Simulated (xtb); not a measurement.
**Cd2O2 ((CdO)2 ring): GFN2-xTB**

What is the vertical ionisation energy of Cd2O2 ((CdO)2 ring) at GFN2-xTB? 

The results are computed with xtb 6.7.1.

10 further runs of the same task are left out: 10 set aside as unsound or not needed.

## (1) The structure to begin with

The species is Cd2O2 (4 atoms), meant as a singlet with charge 0. The shape comes from GFN2-xTB, which is rough for such elements, and wasn't checked as a minimum.

Bond lengths: Cd1–O2 2.028 Å, Cd1–Cd3 2.805 Å, O2–Cd3 2.028 Å, Cd1–O4 2.028 Å, Cd3–O4 2.027 Å. Angles: Cd1–O2–Cd3 87.5°, O2–Cd1–Cd3 46.3°, O2–Cd1–O4 92.5°, Cd3–Cd1–O4 46.2°, Cd1–Cd3–O2 46.2°, Cd1–Cd3–O4 46.2°, O2–Cd3–O4 92.5°, Cd1–O4–Cd3 87.6°.

## (2) Energy and forces at GFN2-xTB

xtb.inp

```
$chrg 0
$spin 0
$end
```

input.xyz

```xyz
4
(CdO)2 ring
Cd    -0.732600    -0.509700     1.082190
O      0.667890    -1.293900    -0.156860
Cd     0.731630     0.509850    -1.082650
O     -0.666920     1.293750     0.157320
```

Command:

```sh
$ xtb input.xyz --json --input xtb.inp --grad > input.out 2> xtb.err
```

Log:

```text
* xtb version 6.7.1
[...]
          :  # basis functions                  16          :
[...]
          :  # electrons                        16          :
[...]
          :  Hamiltonian                  GFN2-xTB          :
[...]
          :  net charge                          0          :
          :  unpaired electrons                  0          :
[...]
   *** convergence criteria satisfied after 13 iterations ***
[...]
         ::                     SUMMARY                     ::
         :::::::::::::::::::::::::::::::::::::::::::::::::::::
         :: total energy              -9.193703554049 Eh    ::
         :: gradient norm              0.000199849865 Eh/a0 ::
         :: HOMO-LUMO gap              2.110874434043 eV    ::
         ::.................................................::
         :: SCC energy                -9.198756322287 Eh    ::
         :: -> isotropic ES            0.182983718853 Eh    ::
         :: -> anisotropic ES          0.006160551716 Eh    ::
         :: -> anisotropic XC         -0.002183428699 Eh    ::
         :: -> dispersion             -0.002786448798 Eh    ::
         :: repulsion energy           0.005052768238 Eh    ::
         :: add. restraining           0.000000000000 Eh    ::
         :: total charge               0.000000000000 e     ::
         :::::::::::::::::::::::::::::::::::::::::::::::::::::
[...]
         8        2.0000           -0.4094764             -11.1424 (HOMO)
         9                         -0.3319032              -9.0315 (LUMO)
[...]
     #   Z          covCN         q      C6AA      α(0)
     1  48 Cd       2.371     0.516   188.904    26.381
     2   8 O        1.451    -0.516    23.459     6.527
     3  48 Cd       2.371     0.516   188.904    26.381
     4   8 O        1.451    -0.516    23.460     6.528
[...]
     #   Z sym  total        # sym  WBO       # sym  WBO       # sym  WBO
 ---------------------------------------------------------------------------
     1  48 Cd   1.660 --     2 O    0.782     4 O    0.780
     2   8 O    2.178 --     1 Cd   0.782     3 Cd   0.780     4 O    0.616
     3  48 Cd   1.660 --     4 O    0.782     2 O    0.780
     4   8 O    2.178 --     3 Cd   0.782     1 Cd   0.780     2 O    0.616
 ---------------------------------------------------------------------------
[...]
molecular dipole:
                 x           y           z       tot (Debye)
 q only:       -0.002       0.000      -0.001
   full:       -0.003       0.001      -0.001       0.008
molecular quadrupole (traceless):
[...]
          | TOTAL ENERGY               -9.193703554049 Eh   |
          | GRADIENT NORM               0.000199849865 Eh/α |
          | HOMO-LUMO GAP               2.110874434043 eV   |
           -------------------------------------------------
[...]
```

Standard error:

```text
normal termination of xtb
```

Run time: 0.029 s. Hardware: 1 thread of Intel Xeon 6975P-C (Granite Rapids), shared host.

## (3) The doublet cation at the same level

struc.xyz

```xyz
4
start
Cd    -0.732600    -0.509700     1.082190
O      0.667890    -1.293900    -0.156860
Cd     0.731630     0.509850    -1.082650
O     -0.666920     1.293750     0.157320
```

Command:

```sh
$ xtb struc.xyz --grad --json -c 1 --uhf 1 > run.log 2> xtb.err
```

Log:

```text
* xtb version 6.7.1
[...]
          :  # basis functions                  16          :
[...]
          :  # electrons                        15          :
[...]
          :  Hamiltonian                  GFN2-xTB          :
[...]
          :  net charge                          1          :
          :  unpaired electrons                  1          :
[...]
   *** convergence criteria satisfied after 12 iterations ***
[...]
         ::                     SUMMARY                     ::
         :::::::::::::::::::::::::::::::::::::::::::::::::::::
         :: total energy              -8.628471897694 Eh    ::
         :: gradient norm              0.023224948228 Eh/a0 ::
         :: HOMO-LUMO gap              2.592356075486 eV    ::
         ::.................................................::
         :: SCC energy                -8.633524665932 Eh    ::
         :: -> isotropic ES            0.293271147532 Eh    ::
         :: -> anisotropic ES          0.005138742660 Eh    ::
         :: -> anisotropic XC         -0.005789210240 Eh    ::
         :: -> dispersion             -0.002422075559 Eh    ::
         :: repulsion energy           0.005052768238 Eh    ::
         :: add. restraining           0.000000000000 Eh    ::
         :: total charge               1.000000000000 e     ::
         :::::::::::::::::::::::::::::::::::::::::::::::::::::
[...]
         8        1.0135           -0.7212877             -19.6272 (HOMO)
         9                         -0.6260203             -17.0349 (LUMO)
[...]
     #   Z          covCN         q      C6AA      α(0)
     1  48 Cd       2.371     0.695   183.942    26.033
     2   8 O        1.451    -0.195    17.448     5.629
     3  48 Cd       2.371     0.695   183.942    26.033
     4   8 O        1.451    -0.195    17.449     5.630
[...]
     #   Z sym  total        # sym  WBO       # sym  WBO       # sym  WBO
 ---------------------------------------------------------------------------
     1  48 Cd   1.577 --     2 O    0.740     4 O    0.739
     2   8 O    1.969 --     1 Cd   0.740     3 Cd   0.739     4 O    0.490
     3  48 Cd   1.577 --     4 O    0.740     2 O    0.739
     4   8 O    1.970 --     3 Cd   0.740     1 Cd   0.739     2 O    0.490
 ---------------------------------------------------------------------------
[...]
molecular dipole:
                 x           y           z       tot (Debye)
 q only:       -0.001      -0.000      -0.001
   full:       -0.002      -0.000      -0.001       0.007
molecular quadrupole (traceless):
[...]
          | TOTAL ENERGY               -8.628471897694 Eh   |
          | GRADIENT NORM               0.023224948228 Eh/α |
          | HOMO-LUMO GAP               2.592356075486 eV   |
           -------------------------------------------------
[...]
```

Standard error:

```text
normal termination of xtb
```

It took 0.025 s on 1 thread of Intel Xeon 6975P-C (Granite Rapids), shared host.

## (4) What came out

Level: GFN2-xTB.

| quantity | value |
| --- | --- |
| singlet Cd2O2: total energy | -9.19370 Eh |
| singlet Cd2O2: dipole moment | 0.01 D |
| singlet Cd2O2: HOMO energy | -11.14 eV |
| singlet Cd2O2: LUMO energy | -9.03 eV |
| singlet Cd2O2: HOMO–LUMO gap | 2.11 eV |
| singlet Cd2O2: dispersion energy | -7.32 kJ/mol |
| singlet Cd2O2: largest force on an atom | 0.007 eV/Å |
| singlet Cd2O2: mean polarisability (D4 model) | 65.8 bohr³ |
| doublet cation: total energy | -8.62847 Eh |
| doublet cation: HOMO energy (partly filled) | -19.63 eV |
| doublet cation: LUMO energy | -17.03 eV |
| doublet cation: dispersion energy | -6.36 kJ/mol |
| doublet cation: largest force on an atom | 0.715 eV/Å |
| doublet cation: mean polarisability (D4 model) | 63.3 bohr³ |
| vertical ionisation energy (to the doublet cation) | 15.381 eV |

**Reading.** The vertical ionisation energy comes to 15.38 eV (1484 kJ/mol). No empirical shift is applied, and without it xTB methods put this difference several eV too high. Mulliken charges (doublet cation) run from -0.20 on O4 to +0.70 on Cd1.
